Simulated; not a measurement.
# PbSe: the cost of one run

Program: an electronic-structure code. PAW datasets, plane waves. These are computed values for a spin-unpolarised cell that may be hypothetical; none is a measurement.

## 1. Starting point

The unstrained cell was relaxed with r2SCAN; in each strained cell the atoms were relaxed again with r2SCAN. Names of k-points are those of the unstrained zone, where strain can split equivalent points. First state: no strain.

The sheet's in-plane cell has a = 4.386 Å, b = 4.384 Å (γ = 90.0°), and its outermost atoms lie 2.82 Å apart along the normal. Near Pb stand 5 Se at 2.79–3.11 Å; near Se stand 5 Pb at 2.79–3.11 Å.

As a file:

```cif
data_structure
_symmetry_space_group_name_H-M 'P 1'
_symmetry_Int_Tables_number 1
_cell_length_a 4.3857
_cell_length_b 4.3843
_cell_length_c 29.1781
_cell_angle_alpha 90.000
_cell_angle_beta 90.000
_cell_angle_gamma 90.000
_cell_volume 561.05
loop_
_atom_site_label
_atom_site_type_symbol
_atom_site_fract_x
_atom_site_fract_y
_atom_site_fract_z
_atom_site_occupancy
Pb1 Pb 0.05114 0.00000 0.37387 1
Se1 Se 0.54886 0.50000 0.37289 1
Pb2 Pb 0.55114 0.50000 0.27730 1
Se2 Se 0.04886 0.00000 0.27828 1
```
Periodic in the plane only; c spans the vacuum.

## 2. No strain: PBE

Contents of input.yaml:

```yaml
crystal:
  lattice:
    - [4.3857033985, 0.0, 0.0]
    - [0.0, 4.3843345417, 0.0]
    - [0.0, 0.0, 29.1780874004]
  atoms:
    - { symbol: Pb, position: [0.0511435094, 0.0, 0.3738698731] }
    - { symbol: Se, position: [0.5488564906, 0.5, 0.3728892804] }
    - { symbol: Pb, position: [0.5511435094, 0.5, 0.2773037195] }
    - { symbol: Se, position: [0.0488564906, 0.0, 0.2782843122] }
  periodic: [true, true, false]
kpoints:
  mp_grid: { grid: [6, 6, 1] }
  band_path:
    path:
      - [0.0, 0.0, 0.0]
      - [0.5, 0.0, 0.0]
      - [0.5, 0.5, 0.0]
      - [0.0, 0.5, 0.0]
      - [0.0, 0.4, 0.0]
      - [0.416667, 0.0, 0.0]
      - [0.0, 0.429687, 0.0]
    npoints: 1
hamiltonian:
  xc: pbe
scf:
  occupations: { method: fermi_dirac, width: 0.02 }
  n_extra_bands: 5
output:
  forces: true
  stress: true
  eigenvalues: true
  write_density: true
  write_potential: true
  elf: true
  volumetric_format: npy
```

On the command line:

```console
> dft run input.yaml --threads 4 --pin off --max-ram 5529MiB --backend cpu --events-out ev --progress --plain --runs-dir out
```

**Question.** How long does this run take on 4 threads of Intel Xeon 6975P-C (Granite Rapids), shared host, and how much memory does it need?

About 7.3 s, with a peak of 0.94 GiB.
